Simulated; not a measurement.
**YSi2Ir2: a Ir atom hops into a vacancy**

Aim: the barrier for Ir17 to jump 2.92 Å into the empty Ir site beside it, in a 2×2×1 supercell of YSi2Ir2 with one Ir atom removed. The band relaxes its own ends first.

The COD entry's cell or inner coordinates are ideal or old and differ from later refinements, so a difference from it is no clean test against experiment.

Method: DFT PBE, plane waves, PAW, scalar-relativistic, no spin polarisation.

## (1) The system as given

The cell holds 19 atoms (Ir7Si8Y4): a = 8.095 Å, b = 8.095 Å, c = 5.717 Å, α = 69.27°, β = 69.27°, γ = 90.00°.

The empty site lies at (8.10, 6.06, -2.48) Å, and Ir17 starts at (6.05, 8.14, -2.46) Å. All atoms were shaken by about 0.02 Å to break the symmetry.

Its coordinates follow in the input file.

## (2) The band

crystal.atoms is the first end and neb.final_atoms the second, which differs in Ir17 alone.

Contents of input.yaml:

```yaml
crystal:
  lattice:
    - [0.0, 8.094626, 4.1e-07]
    - [8.094626, 0.0, 4.1e-07]
    - [2.02365675, 2.02365675, -4.9492138]
  atoms:
    - { symbol: "Y", position: [0.00234539, 0.0003004, -0.00125673] }
    - { symbol: Ir, position: [0.37699756, 0.12718619, 0.50016389] }
    - { symbol: Ir, position: [0.12873071, 0.37673982, 0.49909257] }
    - { symbol: Si, position: [0.18403893, 0.18538027, 0.25345478] }
    - { symbol: Si, position: [0.31253146, 0.31306784, 0.75570204] }
    - { symbol: "Y", position: [0.00070928, 0.50420002, -0.00177914] }
    - { symbol: Ir, position: [0.37452708, 0.62812466, 0.50287444] }
    - { symbol: Ir, position: [0.12963404, 0.87310945, 0.49936317] }
    - { symbol: Si, position: [0.19132091, 0.6905015, 0.24510511] }
    - { symbol: Si, position: [0.31254122, 0.81961846, 0.74903094] }
    - { symbol: "Y", position: [0.49817027, 0.00247697, -0.00016944] }
    - { symbol: Ir, position: [0.87359422, 0.12483841, 0.5076911] }
    - { symbol: Ir, position: [0.62367032, 0.37717551, 0.49490687] }
    - { symbol: Si, position: [0.68922471, 0.1867232, 0.25388787] }
    - { symbol: Si, position: [0.81321688, 0.31344092, 0.75369467] }
    - { symbol: "Y", position: [0.5023123, 0.50608704, 0.001162] }
    - { symbol: Ir, position: [0.88167441, 0.62329496, 0.49692096] }
    - { symbol: Si, position: [0.68517242, 0.68546394, 0.24904712] }
    - { symbol: Si, position: [0.81644603, 0.80988031, 0.74938099] }
kpoints:
  mp_grid: { grid: [2, 2, 3] }
magnetization:
  spin_polarized: false
scf:
  occupations: { method: cold, width: 0.15 }
hamiltonian:
  pseudopotentials: { kind: paw }
  xc: pbe
basis:
  ecutwfc: 420
neb:
  images: 3
  relax_end_points: true
  climbing: true
  f_tol: 0.1
  max_iterations: 40
  order_check: false
  final_atoms:
    - { symbol: "Y", position: [0.00234539, 0.0003004, -0.00125673] }
    - { symbol: Ir, position: [0.37699756, 0.12718619, 0.50016389] }
    - { symbol: Ir, position: [0.12873071, 0.37673982, 0.49909257] }
    - { symbol: Si, position: [0.18403893, 0.18538027, 0.25345478] }
    - { symbol: Si, position: [0.31253146, 0.31306784, 0.75570204] }
    - { symbol: "Y", position: [0.00070928, 0.50420002, -0.00177914] }
    - { symbol: Ir, position: [0.37452708, 0.62812466, 0.50287444] }
    - { symbol: Ir, position: [0.12963404, 0.87310945, 0.49936317] }
    - { symbol: Si, position: [0.19132091, 0.6905015, 0.24510511] }
    - { symbol: Si, position: [0.31254122, 0.81961846, 0.74903094] }
    - { symbol: "Y", position: [0.49817027, 0.00247697, -0.00016944] }
    - { symbol: Ir, position: [0.87359422, 0.12483841, 0.5076911] }
    - { symbol: Ir, position: [0.62367032, 0.37717551, 0.49490687] }
    - { symbol: Si, position: [0.68922471, 0.1867232, 0.25388787] }
    - { symbol: Si, position: [0.81321688, 0.31344092, 0.75369467] }
    - { symbol: "Y", position: [0.5023123, 0.50608704, 0.001162] }
    - { symbol: Ir, position: [0.62373463, 0.8758918, 0.50138948] }
    - { symbol: Si, position: [0.68517242, 0.68546394, 0.24904712] }
    - { symbol: Si, position: [0.81644603, 0.80988031, 0.74938099] }
```

Command:

```console
$ dft run input.yaml --threads 4 --pin off --max-ram 8192MiB --backend cpu --events-out ev --progress --plain --runs-dir out
```

The program printed (excerpt; [...] marks lines left out):

```text
Warning: neb: disabling space-group detection — the band's intermediate images generally break the endpoint symmetry, so no spatial operation reduces the k-mesh or symmetrises the density, except that a semilocal band can use its path's symmetry ahead of convergence; time reversal is [...]
Warning: RAYON_NUM_THREADS=4 ignored (pool sized by the plan → 4); use --threads N
[...]
Pseudopotentials: kind: paw
Pseudopotential: Y, paw, valence charge 11, recommended cutoff 420 eV (normal), Y.paw
Pseudopotential: Ir, paw, valence charge 17, recommended cutoff 420 eV (normal), Ir.paw
Pseudopotential: Si, paw, valence charge 4, recommended cutoff 420 eV (normal), Si.paw
Functional definition: PBE
[...]
parallel-image band execution: 2 concurrent image workers
NEB image 0
Crystal: 19 atoms, lattice volume = 324.287 Å³
Basis set: ecut = 420 eV, 6371 PW (Γ), exchange–correlation on 120×120×80 points (8 copies of the dense FFT grid, shifted against one another)
Bands: 117, of which v1, the nominal top of the filled ones, is band 98 counted from 1 (97 counted from 0)
Symmetry: 1 space group operations
k-points: 8 of 12 (time reversal used)
[...]
SCF iter   1: F=—  HF=-104046.981273 eV  |F-HF|=—  |Δ(HF+E_count)|=         —  Δρ=4.23e-3  dr2=6.63e-2  ethr=1.77e-3  ⟨swp⟩=6.0  Hψ=3464  notcnv=0
[...]
NSCF: frozen V_eff on 8 k-points
NEB image 4
[...]
NSCF: frozen V_eff on 8 k-points
NEB end point (image 0): max|allowed force component| = 1.196e0 eV/Å (the criterion of neb.relax_end_points is 2.000e-2)
NEB end point (image 4): max|allowed force component| = 1.052e0 eV/Å (the criterion of neb.relax_end_points is 2.000e-2)
NEB image 0, for its relaxation
[...]
NEB image 0, for its relaxation
[...]
NEB image 0, for its relaxation
SCF iter   1: F=—  HF=-104047.509522 eV  |F-HF|=—  |Δ(HF+E_count)|=         —  Δρ=6.04e-3  dr2=2.51e-1  ethr=1.73e-3  ⟨swp⟩=5.5  Hψ=2402  notcnv=0  defer=80
```

## (3) More of the same log

The log, continued (excerpt; [...] marks lines left out):

```text
[...]
SCF iter   2: F=—  HF=-104047.478710 eV  |F-HF|=—  |Δ(HF+E_count)|=   3.08e-2  S|Δr|=    0.00e0  Δρ=3.55e-3  dr2=1.06e-1  ethr=1.29e-4  ⟨swp⟩=1.0  Hψ=1080  notcnv=0  defer=80
[...]
NEB image 0, for its relaxation
[...]
NEB image 0, for its relaxation
[...]
NEB image 0
[...]
NSCF: frozen V_eff on 8 k-points
NEB end point (image 0): relaxed in 27 SCF iterations, 0.492915 eV lower, largest move of an atom 0.205 Å; not tested for a saddle point
NEB image 4, for its relaxation
[...]
NEB image 4, for its relaxation
[...]
NEB image 4, for its relaxation
[...]
NEB image 4, for its relaxation
[...]
NEB image 4, for its relaxation
[...]
NEB image 4, for its relaxation
[...]
SCF iter   2: F=—  HF=-104047.469089 eV  |F-HF|=—  |Δ(HF+E_count)|=   3.38e-5  S|Δr|=    0.00e0  Δρ=1.00e-4  dr2=4.52e-5  ethr=5.77e-8  ⟨swp⟩=1.0  Hψ=1080  notcnv=0  defer=75
```

## (4) The log goes on

The log, continued (excerpt; [...] marks lines left out):

```text
SCF iter   3: F=—  HF=-104047.469624 eV  |F-HF|=—  |Δ(HF+E_count)|=   5.35e-4  S|Δr|=    0.00e0  Δρ=1.25e-5  dr2=9.71e-7  ethr=2.32e-8  ⟨swp⟩=2.0  Hψ=1338  notcnv=0  defer=75
[...]
NEB image 4
[...]
NSCF: frozen V_eff on 8 k-points
NEB end point (image 4): relaxed in 32 SCF iterations, 0.505556 eV lower, largest move of an atom 0.206 Å; not tested for a saddle point
NEB image 1
[...]
NEB image 2
[...]
NEB image 3
[...]
SCF iter   7: F=-104042.296260 eV  HF=-104042.296260 eV  |F-HF|=9.17e-9  |Δ(HF+E_count)|=   1.34e-8  S|Δr|=    0.00e0  Δρ=1.74e-6  dr2=2.17e-8  ethr=5.13e-11  ⟨swp⟩=4.0  Hψ=2907  notcnv=0
[...]
NEB iter   1: max|band force component| = 1.503e1 eV/Å  barrier→ = 12.1693 eV  barrier← = 12.1693 eV  Δτ_max = 0.2000 Å  (39 SCF iters)
[...]
    - { symbol: Si, position: [0.16911660245696486, 0.6861821376507309, 0.25694346360670167] }
    - { symbol: Si, position: [0.33217211148634035, 0.8164192481256483, 0.7446277021421219] }
    - { symbol: Y, position: [0.5055187343596397, -0.0035798329025620297, 0.0008426977557748647] }
    - { symbol: Ir, position: [0.8779157271185688, 0.12866654733512728, 0.4957925648878185] }
    - { symbol: Ir, position: [0.6239487603412954, 0.3733392309080689, 0.5058237980441136] }
    - { symbol: Si, position: [0.685873428336303, 0.16944367884613215, 0.25691668129003004] }
    - { symbol: Si, position: [0.8161107986425313, 0.33250131680783057, 0.7445991033297654] }
    - { symbol: Y, position: [0.4894649087978975, 0.4897772263974324, 0.0037731514927548324] }
    - { symbol: Ir, position: [0.7520709410337344, 0.7524016695273071, 0.4986133968838869] }
    - { symbol: Si, position: [0.6678084857780021, 0.6681308306991955, 0.2125170221562106] }
    - { symbol: Si, position: [0.8334632505340371, 0.8337923534122573, 0.7895518237809379] }
```

It took 3.7 min on 4 threads of Arm Neoverse V2, shared host; peak memory 1.7 GiB.

## (5) What the band shows

Images 0 and 4 are the ends. Energies count from image 0; the path length is the program's own measure over all atoms.

| image | path (Å) | energy (eV) | Ir17 x y z (Å) | band force (eV/Å) |
| --- | --- | --- | --- | --- |
| 0 | 0.000 | 0.0000 | 6.07 8.12 -2.48 | - |
| 1 | 0.857 | 1.7842 | 6.51 7.68 -2.47 | 0.045 |
| 2* | 1.715 | 3.6821 | 7.10 7.10 -2.47 | 0.073 |
| 3 | 2.571 | 1.7851 | 7.68 6.51 -2.47 | 0.045 |
| 4 | 3.428 | 0.0000 | 8.12 6.07 -2.48 | - |

The star marks the climbing image.

image, energy (eV) and a bar:
```
        0      0.000 
        1      1.784 ###############
        2      3.682 ##############################
        3      1.785 ###############
        4      0.000
```

How the highest energy settled:

| iteration | highest image above image 0 (eV) | largest band force (eV/Å) |
| --- | --- | --- |
| 1 | 12.1693 | 15.026 |
| 2 | 6.1522 | 6.268 |
| 3 | 4.2302 | 1.916 |
| 4 | 3.7873 | 0.714 |
| 5 | 3.6898 | 0.161 |
| 6 | 3.6821 | 0.073 |

Positions of all images (Å):

```xyz
19
Lattice="0.000 8.095 0.000 8.095 0.000 0.000 2.024 2.024 -4.949" Properties=species:S:1:pos:R:3 pbc="T T T" image=0 dE=0.0000
Y    -0.016    0.007    0.005
Ir    2.047    4.045   -2.477
Ir    4.064    2.028   -2.477
Si    2.034    2.042   -1.201
Si    4.050    4.058   -3.753
Y     4.085   -0.018   -0.002
Ir    6.070    4.046   -2.495
Ir    8.103    2.027   -2.514
Si    6.084    2.050   -1.172
Si    8.109    4.214   -3.624
Y     0.000    4.069   -0.002
Ir    2.046    8.116   -2.458
Ir    4.065    6.083   -2.440
Si    1.878    6.077   -1.329
Si    4.042    8.102   -3.781
Y     4.062    4.084   -0.009
Ir    6.070    8.117   -2.477
Si    6.240    6.072   -1.312
Si    8.115    7.947   -3.642
19
Lattice="0.000 8.095 0.000 8.095 0.000 0.000 2.024 2.024 -4.949" Properties=species:S:1:pos:R:3 pbc="T T T" image=1 dE=1.7842
Y     0.062    0.078    0.014
Ir    1.998    4.094   -2.477
Ir    4.062    2.030   -2.477
Si    2.041    2.074   -1.194
Si    4.017    4.051   -3.761
Y     4.091   -0.024   -0.003
Ir    6.050    3.997   -2.496
Ir    8.117    2.030   -2.481
Si    6.078    1.890   -1.268
Si    8.085    4.186   -3.683
Y     0.001    4.066   -0.003
Ir    2.093    8.136   -2.460
Ir    4.060    6.069   -2.474
Si    1.903    6.102   -1.273
Si    4.200    8.109   -3.686
Y     3.991    4.008   -0.016
Ir    6.513    7.676   -2.473
Si    5.995    5.882   -1.131
Si    8.302    8.190   -3.825
19
Lattice="0.000 8.095 0.000 8.095 0.000 0.000 2.024 2.024 -4.949" Properties=species:S:1:pos:R:3 pbc="T T T" image=2 dE=3.6821
Y     0.100    0.098    0.019
Ir    2.019    4.072   -2.477
Ir    4.075    2.016   -2.477
Si    2.059    2.057   -1.192
Si    4.034    4.032   -3.762
Y     4.096   -0.030   -0.004
Ir    6.077    4.043   -2.504
Ir    8.112    2.042   -2.454
Si    6.074    1.889   -1.272
Si    8.115    4.196   -3.685
Y    -0.027    4.094   -0.004
Ir    2.045    8.110   -2.454
Ir    4.046    6.074   -2.503
Si    1.891    6.072   -1.272
Si    4.198    8.113   -3.685
Y     3.972    3.970   -0.019
Ir    7.099    7.097   -2.468
Si    5.838    5.836   -1.052
Si    8.347    8.344   -3.908
19
Lattice="0.000 8.095 0.000 8.095 0.000 0.000 2.024 2.024 -4.949" Properties=species:S:1:pos:R:3 pbc="T T T" image=3 dE=1.7851
Y     0.080    0.059    0.014
Ir    2.032    4.059   -2.477
Ir    4.096    1.995   -2.477
Si    2.076    2.038   -1.194
Si    4.053    4.014   -3.761
Y     4.069   -0.002   -0.004
Ir    6.072    4.057   -2.475
Ir    8.138    2.090   -2.461
Si    6.104    1.900   -1.273
Si    8.111    4.197   -3.687
Y    -0.022    4.088   -0.004
Ir    2.033    8.114   -2.482
Ir    3.999    6.048   -2.496
Si    1.892    6.075   -1.269
Si    4.188    8.082   -3.683
Y     4.010    3.988   -0.016
Ir    7.678    6.510   -2.474
Si    5.884    5.992   -1.131
Si    8.192    8.299   -3.826
19
Lattice="0.000 8.095 0.000 8.095 0.000 0.000 2.024 2.024 -4.949" Properties=species:S:1:pos:R:3 pbc="T T T" image=4 dE=0.0000
Y     0.008   -0.019    0.004
Ir    2.030    4.061   -2.478
Ir    4.047    2.043   -2.478
Si    2.044    2.030   -1.202
Si    4.060    4.046   -3.754
Y     4.072   -0.005   -0.003
Ir    6.085    4.062   -2.441
Ir    8.118    2.043   -2.459
Si    6.078    1.875   -1.330
Si    8.104    4.039   -3.782
Y    -0.015    4.082   -0.003
Ir    2.029    8.100   -2.515
Ir    4.048    6.067   -2.497
Si    2.051    6.081   -1.173
Si    4.216    8.106   -3.626
Y     4.085    4.058   -0.010
Ir    8.118    6.067   -2.478
Si    6.074    6.236   -1.313
Si    7.949    8.111   -3.643
```

## (6) Outcome

| quantity | value |
| --- | --- |
| relaxation of the ends | 0.493 eV lower, moves up to 0.20 Å; 0.506 eV lower, moves up to 0.21 Å |
| barrier forwards | 3.68 eV |
| barrier backwards | 3.68 eV |
| second end relative to first | 0.000 eV |
| highest image | 2 of 0 to 4, climbing |
| band iterations | 6 |

What this shows: Along this path the system climbs 3.68 eV from the first end (142 kT at 300 K), which at an assumed attempt frequency of 10^13 s⁻¹ means a rate near 10^-49 s⁻¹. The ends differ by 1 meV at most. The input switches the test of curvatures off, so the top was not shown to be a first-order saddle. The top still moved by 8 meV in the last iteration, which bounds the digits to trust. In 19 atoms the vacancy feels its images, and neither cell size nor mesh was tested.
